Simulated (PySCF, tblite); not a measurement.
**C₄H₁₀BNS: geometry, infrared bands and NMR shifts**

Aim: predict the infrared bands and NMR shifts of C₄H₁₀BNS (`CC#[N+][BH2-]SCC`).

Computed with tblite 0.8.0 and PySCF 2.14.0, with density-fitted response routines of our own, on a single molecule in the gas phase. Atoms count from 0, in the outputs and in this text.

**1. The molecule as given**

17 atoms, charge 0, multiplicity 1; geometry from: force field or distance geometry start.

Bonds of the start (Å): C0–C1 1.46, C1–N2 1.18, N2–B3 1.48, B3–S4 1.89, S4–C5 1.80, C5–C6 1.51, C0–H7 1.10, C0–H8 1.10, C0–H9 1.11, B3–H10 1.22, B3–H11 1.16, C5–H12 1.14, C5–H13 1.11, C6–H14 1.11, C6–H15 1.13, C6–H16 1.12.

**2. Relaxing the molecule with GFN2-xTB**

The job: settings as JSON, then the geometry in Å.

```
{"job": {"kind": "relax", "xc": "GFN2-xTB", "basis": "xTB"}, "charge": 0, "multiplicity": 1}
C     -4.176700    -0.186900     0.016300
C     -2.721200    -0.278700    -0.106400
N     -1.541500    -0.368000    -0.169100
B     -0.062500    -0.467200    -0.253700
S      0.746400     1.190000     0.169500
C      2.326300     0.781500     0.940200
C      3.199400     0.165200    -0.126400
H     -4.655800    -1.176700     0.067100
H     -4.508300     0.375400    -0.865400
H     -4.447700     0.309000     0.973700
H      0.346700    -1.235700     0.600000
H      0.272500    -0.854300    -1.297400
H      2.154400     0.014600     1.768700
H      2.816800     1.661200     1.405300
H      2.569900    -0.419100    -0.828300
H      3.982100    -0.513700     0.317000
H      3.692100     1.015300    -0.672700
```

Started as:

```console
$ OMP_NUM_THREADS=1 python probes_run.py task.json out
```

The driver reads the jobs from task.json and runs them one after another.

Standard output:

```text
step      E/eV     max force
  0    -572.42669    2.946
  1    -572.46430    7.795
  2    -572.70220    1.128
  3    -572.74648    0.758
  4    -572.79153    0.572
  5    -572.82034    0.526
  6    -572.84404    0.431
  7    -572.86080    0.381
  8    -572.87345    0.292
  9    -572.88088    0.223
 10    -572.88600    0.174
 11    -572.89048    0.173
 12    -572.89390    0.222
 13    -572.89629    0.154
 14    -572.89788    0.110
 15    -572.89930    0.122
 16    -572.90083    0.129
 17    -572.90245    0.124
 18    -572.90411    0.116
 19    -572.90582    0.129
 20    -572.90769    0.151
 21    -572.90980    0.133
 22    -572.91205    0.121
 23    -572.91441    0.170
 24    -572.91698    0.171
 25    -572.91957    0.141
 26    -572.92192    0.124
 27    -572.92414    0.148
 28    -572.92650    0.188
 29    -572.92917    0.179
 30    -572.93205    0.135
 31    -572.93455    0.119
 32    -572.93653    0.112
 33    -572.93848    0.113
 34    -572.94014    0.108
 35    -572.94011    0.202
 36    -572.94215    0.090
 37    -572.94284    0.073
 38    -572.94395    0.077
 39    -572.94495    0.096
 40    -572.94640    0.098
 41    -572.94789    0.107
 42    -572.94949    0.109
 43    -572.95105    0.106
 44    -572.95249    0.089
 45    -572.95354    0.061
 46    -572.95412    0.058
 47    -572.95447    0.047
 48    -572.95475    0.063
 49    -572.95513    0.059
 50    -572.95558    0.044
 51    -572.95586    0.036
 52    -572.95598    0.042
 53    -572.95617    0.043
 54    -572.95638    0.053
 55    -572.95662    0.046
 56    -572.95681    0.031
 57    -572.95699    0.034
 58    -572.95717    0.038
 59    -572.95740    0.047
 60    -572.95763    0.038
 61    -572.95780    0.030
 62    -572.95793    0.032
 63    -572.95808    0.040
 64    -572.95827    0.047
 65    -572.95847    0.040
 66    -572.95862    0.030
 67    -572.95874    0.029
 68    -572.95890    0.035
 69    -572.95913    0.040
 70    -572.95939    0.045
 71    -572.95961    0.036
 72    -572.95979    0.040
 73    -572.95998    0.045
 74    -572.96021    0.040
 75    -572.96039    0.028
 76    -572.96049    0.023
 77    -572.96056    0.024
 78    -572.96062    0.021
 79    -572.96069    0.023
 80    -572.96076    0.019
 81    -572.96083    0.021
 82    -572.96090    0.019
 83    -572.96096    0.015
 84    -572.96100    0.016
 85    -572.96103    0.016
 86    -572.96106    0.017
 87    -572.96112    0.020
 88    -572.96119    0.022
 89    -572.96126    0.024
 90    -572.96132    0.022
 91    -572.96140    0.025
 92    -572.96151    0.031
 93    -572.96163    0.028
 94    -572.96176    0.025
 95    -572.96190    0.029
 96    -572.96210    0.045
 97    -572.96245    0.065
 98    -572.96291    0.072
 99    -572.96341    0.054
100    -572.96382    0.048
101    -572.96412    0.045
102    -572.96440    0.037
103    -572.96468    0.037
104    -572.96480    0.205
105    -572.96506    0.133
106    -572.96518    0.069
107    -572.96540    0.021
108    -572.96558    0.021
109    -572.96579    0.035
110    -572.96589    0.019
111    -572.96600    0.025
112    -572.96610    0.027
113    -572.96625    0.038
114    -572.96642    0.033
115    -572.96668    0.044
116    -572.96686    0.061
117    -572.96752    0.084
118    -572.96808    0.120
119    -572.96993    0.187
120    -572.97109    0.133
121    -572.96421    0.441
122    -572.97249    0.137
123    -572.97296    0.113
124    -572.97488    0.071
125    -572.97221    0.311
126    -572.97621    0.068
127    -572.97692    0.064
128    -572.97307    0.322
129    -572.97836    0.042
130    -572.97907    0.050
131    -572.97533    0.284
132    -572.98016    0.040
133    -572.98066    0.035
134    -572.97888    0.296
135    -572.98140    0.040
136    -572.98172    0.030
137    -572.98192    0.103
138    -572.98241    0.039
139    -572.98264    0.029
140    -572.98337    0.034
141    -572.98365    0.041
142    -572.98399    0.041
143    -572.98436    0.054
144    -572.98495    0.075
145    -572.98563    0.086
146    -572.98628    0.100
147    -572.98674    0.147
148    -572.98750    0.144
149    -572.98836    0.074
150    -572.98942    0.055
151    -572.99016    0.049
152    -572.99087    0.048
153    -572.99151    0.078
154    -572.99189    0.061
155    -572.99236    0.051
156    -572.99303    0.060
157    -572.99368    0.069
158    -572.99417    0.050
159    -572.99470    0.055
160    -572.99536    0.073
161    -572.99604    0.076
162    -572.99663    0.052
163    -572.99706    0.046
164    -572.99735    0.048
165    -572.99772    0.076
166    -572.99824    0.061
167    -572.99905    0.064
168    -572.99966    0.064
169    -573.00045    0.066
170    -573.00118    0.081
171    -573.00183    0.063
172    -573.00228    0.051
173    -573.00261    0.048
174    -573.00289    0.043
175    -573.00316    0.037
176    -573.00344    0.036
177    -573.00369    0.037
178    -573.00392    0.030
179    -573.00417    0.039
180    -573.00448    0.062
181    -573.00487    0.086
182    -573.00530    0.102
183    -573.00573    0.103
184    -573.00614    0.091
185    -573.00651    0.068
186    -573.00673    0.059
187    -573.00705    0.035
188    -573.00723    0.024
189    -573.00734    0.021
190    -573.00742    0.031
191    -573.00747    0.029
192    -573.00750    0.024
193    -573.00753    0.024
194    -573.00756    0.021
195    -573.00758    0.019
196    -573.00761    0.015
197    -573.00764    0.016
198    -573.00768    0.015
199    -573.00771    0.011
200    -573.00773    0.008
```

Step by step: (not every step is listed)

| step | energy from step 0 (eV) | largest force (eV/Å) |
| --- | --- | --- |
| 0 | 0.0000 | 2.9464 |
| 1 | -0.0376 | 7.7949 |
| 2 | -0.2755 | 1.1282 |
| 3 | -0.3198 | 0.7582 |
| 4 | -0.3648 | 0.5715 |
| 5 | -0.3936 | 0.5257 |
| 6 | -0.4173 | 0.4313 |
| 7 | -0.4341 | 0.3815 |
| 8 | -0.4468 | 0.2919 |
| 26 | -0.4952 | 0.1245 |
| 44 | -0.5258 | 0.0886 |
| 62 | -0.5312 | 0.0321 |
| 80 | -0.5341 | 0.0185 |
| 98 | -0.5362 | 0.0718 |
| 116 | -0.5402 | 0.0615 |
| 134 | -0.5522 | 0.2964 |
| 152 | -0.5642 | 0.0482 |
| 170 | -0.5745 | 0.0812 |
| 188 | -0.5805 | 0.0244 |
| 195 | -0.5809 | 0.0187 |
| 196 | -0.5809 | 0.0153 |
| 197 | -0.5810 | 0.0158 |
| 198 | -0.5810 | 0.0145 |
| 199 | -0.5810 | 0.0112 |
| 200 | -0.5810 | 0.0081 |

Close pairs (by a distance rule), those that changed most:

| bond | before (Å) | after (Å) | change (Å) |
| --- | --- | --- | --- |
| C5–H12 | 1.142 | 1.091 | -0.051 |
| C6–H15 | 1.127 | 1.089 | -0.038 |
| C6–H16 | 1.124 | 1.087 | -0.037 |
| B3–H10 | 1.219 | 1.184 | -0.036 |
| C0–C1 | 1.464 | 1.428 | -0.036 |
| C1–N2 | 1.185 | 1.152 | -0.033 |
| B3–S4 | 1.892 | 1.922 | +0.030 |
| S4–C5 | 1.805 | 1.832 | +0.027 |

The final coordinates are the input of the step that follows.

**3. Harmonic vibrations with GFN2-xTB**

The job: settings as JSON, then the geometry in Å.

```
{"job": {"kind": "ir", "xc": "GFN2-xTB", "basis": "xTB"}, "charge": 0, "multiplicity": 1}
C     -3.363294     0.055777     0.635075
C     -2.183644    -0.402774    -0.026061
N     -1.225111    -0.742867    -0.566204
B      0.071827    -0.924565    -1.245506
S      0.790405     0.856612    -1.164647
C      1.506585     0.889543     0.521295
C      2.856484     0.200643     0.586646
H     -3.972781    -0.791229     0.951647
H     -3.940306     0.678785    -0.048811
H     -3.087011     0.647103     1.508702
H      0.717181    -1.696145    -0.621637
H     -0.143406    -1.216233    -2.370741
H      0.791117     0.422736     1.200299
H      1.598506     1.945313     0.776011
H      2.764777    -0.843796     0.296666
H      3.257167     0.249292     1.598289
H      3.554504     0.683834    -0.092546
```

Standard output:

```text
mode    cm-1     km/mol
  1     -34.7      0.09
  2      26.5      2.97
  3      71.1      2.69
  4     102.0      6.51
  5     144.4      1.48
  6     197.5      0.01
  7     230.0      0.69
  8     285.0      3.44
  9     320.1      1.76
 10     336.8      0.57
 11     366.6     17.06
 12     562.9      4.76
 13     676.6      5.52
 14     693.5      1.50
 15     742.1      5.56
 16     796.6      5.01
 17     913.0     11.69
 18     974.4     72.08
 19     995.7      9.72
 20     998.5     11.40
 21    1016.9      4.40
 22    1028.7      4.04
 23    1071.2    146.30
 24    1076.6      5.33
 25    1148.3     31.18
 26    1233.5      0.98
 27    1257.6     29.63
 28    1366.9     30.52
 29    1403.8      5.60
 30    1408.1     17.06
 31    1409.4     15.20
 32    1459.5      1.16
 33    1488.3      3.23
 34    1498.7      1.42
 35    2366.2     77.37
 36    2507.9    119.27
 37    2535.4    107.12
 38    2957.4     20.86
 39    2989.6     15.26
 40    3000.3      3.07
 41    3003.4      1.40
 42    3008.5     53.13
 43    3008.9      3.53
 44    3035.3     24.09
 45    3044.8     17.95
```

Hardware: 1 thread of Arm Neoverse N1, shared host.

Which atoms move in the most intense modes:

| cm⁻¹ | km/mol | atoms |
| --- | --- | --- |
| 974 | 72.1 | H10 46 %, H11 33 %, B3 16 % |
| 1071 | 146.3 | N2 32 %, C0 27 %, C1 15 % |
| 1148 | 31.2 | H10 46 %, H11 45 % |
| 1367 | 30.5 | H8 26 %, H9 25 %, C0 24 %, H7 24 % |
| 2366 | 77.4 | C1 59 %, N2 39 % |
| 2508 | 119.3 | H10 90 % |
| 2535 | 107.1 | H11 90 % |
| 3008 | 53.1 | H15 86 % |

**4. Shielding tensors: PBE0/pcSseg-1**

The job, as its differences from that of step 3:

```diff
@@ -1,2 +1,2 @@
-{"job": {"kind": "ir", "xc": "GFN2-xTB", "basis": "xTB"}, "charge": 0, "multiplicity": 1}
+{"job": {"kind": "nmr", "xc": "PBE0", "basis": "pcSseg-1"}, "charge": 0, "multiplicity": 1}
 C     -3.363294     0.055777     0.635075
```

With the program's defaults for keys left out, this is: GIAO PBE0/pcSseg-1 NMR shielding, non-relativistic, gas phase.

Standard output:

```text
coarse grid: 14320 points
cycle   1  E = -635.6299479991  dE =  7.472e-01  |g| = 4.988e-01  |ddm| = 3.557e+00
cycle   2  E = -635.4708741389  dE =  1.591e-01  |g| = 9.871e-01  |ddm| = 1.477e+00
cycle   3  E = -635.7055849267  dE = -2.347e-01  |g| = 1.564e-01  |ddm| = 8.496e-01
cycle   4  E = -635.7104374904  dE = -4.853e-03  |g| = 6.101e-02  |ddm| = 1.504e-01
cycle   5  E = -635.7111956069  dE = -7.581e-04  |g| = 1.222e-02  |ddm| = 4.993e-02
cycle   6  E = -635.7112372393  dE = -4.163e-05  |g| = 3.062e-03  |ddm| = 1.645e-02
cycle   7  E = -635.7112398225  dE = -2.583e-06  |g| = 7.092e-04  |ddm| = 4.336e-03
final grid: 132504 points
cycle   8  E = -635.7530057139  dE = -3.923e-05  |g| = 9.594e-03  |ddm| = 3.060e-02
cycle   9  E = -635.7529950514  dE =  1.066e-05  |g| = 1.161e-02  |ddm| = 1.930e-02
cycle  10  E = -635.7530291833  dE = -3.413e-05  |g| = 1.554e-03  |ddm| = 1.169e-02
cycle  11  E = -635.7530296730  dE = -4.897e-07  |g| = 5.684e-04  |ddm| = 1.293e-03
cycle  12  E = -635.7530297389  dE = -6.596e-08  |g| = 1.665e-04  |ddm| = 5.418e-04
cycle  13  E = -635.7530297454  dE = -6.458e-09  |g| = 3.694e-05  |ddm| = 1.642e-04
cycle  14  E = -635.7530297458  dE = -3.542e-10  |g| = 9.403e-06  |ddm| = 5.477e-05
converged SCF energy = -635.7530297458

GIAO shielding tensors (ppm)
atom      isotropic    diamagn.    paramagn.     s11        s22        s33       span
  0 C      184.328     249.093     -64.765    175.219    177.403    200.363     25.144
  1 C       64.394     273.086    -208.692    -23.069    -11.000    227.251    250.320
  2 N       31.003     332.910    -301.908   -147.119   -102.544    342.671    489.790
  3 B      130.389     192.798     -62.409    119.792    130.196    141.179     21.387
  4 S      496.299    1060.021    -563.723    406.889    501.751    580.256    173.367
  5 C      156.126     251.551     -95.426    144.969    151.258    172.150     27.181
  6 C      168.266     247.000     -78.734    147.110    170.019    187.670     40.560
  7 H       29.348      25.103       4.245     24.382     26.809     36.854     12.472
  8 H       29.191      26.250       2.940     24.366     27.118     36.088     11.722
  9 H       29.161      29.691      -0.530     23.991     27.929     35.564     11.573
 10 H       29.343      31.737      -2.395     25.531     30.226     32.271      6.740
 11 H       29.349      30.083      -0.734     24.888     29.408     33.750      8.862
 12 H       29.493      35.439      -5.946     23.326     30.247     34.906     11.581
 13 H       29.360      32.746      -3.386     23.328     28.423     36.328     13.000
 14 H       30.115      30.410      -0.294     25.268     30.411     34.667      9.398
 15 H       30.575      28.744       1.831     25.517     27.554     38.655     13.138
 16 H       30.582      29.309       1.273     26.439     28.577     36.730     10.291
```

It took 52 s on 1 thread of Arm Neoverse N1, shared host; peak memory 0.79 GiB.

Shifts follow as δ = σ(reference) − σ, with reference shieldings (ppm) from runs at the same level and on the same kind of geometry: 1H TMS 31.72, 13C TMS 186.9, 15N NH3 267.7, 11B BF3·OEt2 100.1, 33S CS2 504. The references are single molecules in the gas phase, so shifts against H2O, NH3, PH3, H3PO4 or CFCl3 are not on the usual liquid scales and can be off by tens of ppm. Atoms listed in one row are averaged.

| atoms | environment | σ (ppm) | δ (ppm) | δ scaled to CDCl3 |
| --- | --- | --- | --- | --- |
| C1 | nitrilium-type carbon | 64.4 | 122.5 | 117.7 |
| C5 | sp3 CH2 bonded to S | 156.1 | 30.8 | 23.7 |
| C6 | methyl carbon | 168.3 | 18.7 | 16.3 |
| C0 | methyl carbon α to a nitrile | 184.3 | 2.6 | 0.6 |
| H7, H8, H9 | hydrogen on a methyl carbon α to a nitrile | 29.23 | 2.48 | 2.45 |
| H10, H11 | hydrogen on a boron bonded to N, S | 29.35 | 2.37 | – |
| H12, H13 | hydrogen on an sp3 CH2 bonded to S | 29.43 | 2.29 | 2.26 |
| H14, H15, H16 | hydrogen on a methyl carbon | 30.42 | 1.29 | 1.32 |
| N2 | donor nitrogen of a Lewis adduct | 31.0 | 236.7 | – |
| B3 | boron bonded to N, S, 2 H | 130.4 | -30.3 | – |
| S4 | sulfur bonded to C, B | 496 | 7 | – |

The scaled column applies a straight-line fit of computed shieldings to shifts measured in CDCl3, with any fitted terms for Cl, Br or S neighbours (root-mean-square error 0.16 ppm for H, 1.9 ppm for C).

The run also stored atomic charges by several schemes (e):

| atoms | Mulliken | IAO | Hirshfeld | ESP fit |
| --- | --- | --- | --- | --- |
| C0 | -0.19 | -0.46 | -0.06 | -0.60 |
| C1 | 0.20 | 0.23 | 0.18 | 0.43 |
| N2 | -0.28 | 0.02 | -0.01 | -0.13 |
| B3 | 0.00 | -0.32 | -0.05 | -0.08 |
| S4 | -0.24 | -0.07 | -0.13 | -0.37 |
| C5 | -0.37 | -0.32 | -0.08 | 0.02 |
| C6 | -0.25 | -0.42 | -0.13 | -0.14 |

Mayer bond orders: C0–C1 1.05, C1–N2 2.60, N2–B3 0.72, B3–S4 0.87, S4–C5 1.01, C5–C6 1.03.

**5. What came out**

| quantity | value |
| --- | --- |
| strongest single infrared mode (GFN2-xTB) | 1071 cm⁻¹, 146 km/mol |
| zero-point energy (GFN2-xTB) | 84.0 kcal/mol |
| 13C shifts against TMS (PBE0/pcSseg-1) | 122.5, 30.8, 18.7, 2.6 ppm |
| 1H shifts against TMS (PBE0/pcSseg-1, means over atoms taken as alike) | 2.48, 2.37, 2.29, 1.29 ppm |
| 15N shifts against NH3 (PBE0/pcSseg-1) | 236.7 ppm |
| 11B shifts against BF3·OEt2 (PBE0/pcSseg-1) | -30.3 ppm |
| 33S shifts against CS2 (PBE0/pcSseg-1) | 7 ppm |

In words: The optimisation took 200 steps and gained 0.581 eV; among the close pairs (by a distance rule), C5–H12 changed most, from 1.142 to 1.091 Å. The lowest mode is imaginary (35i cm⁻¹), so the xTB geometry is not a minimum. The strongest single mode, at 1071 cm⁻¹, is carried by N2, C0, C1. Unscaled tight-binding wavenumbers are off by several per cent, some by more. Its intensities can rank the bands wrongly. At PBE0/pcSseg-1: The largest span, 490 ppm, is at N2, where the paramagnetic term is -302 ppm.
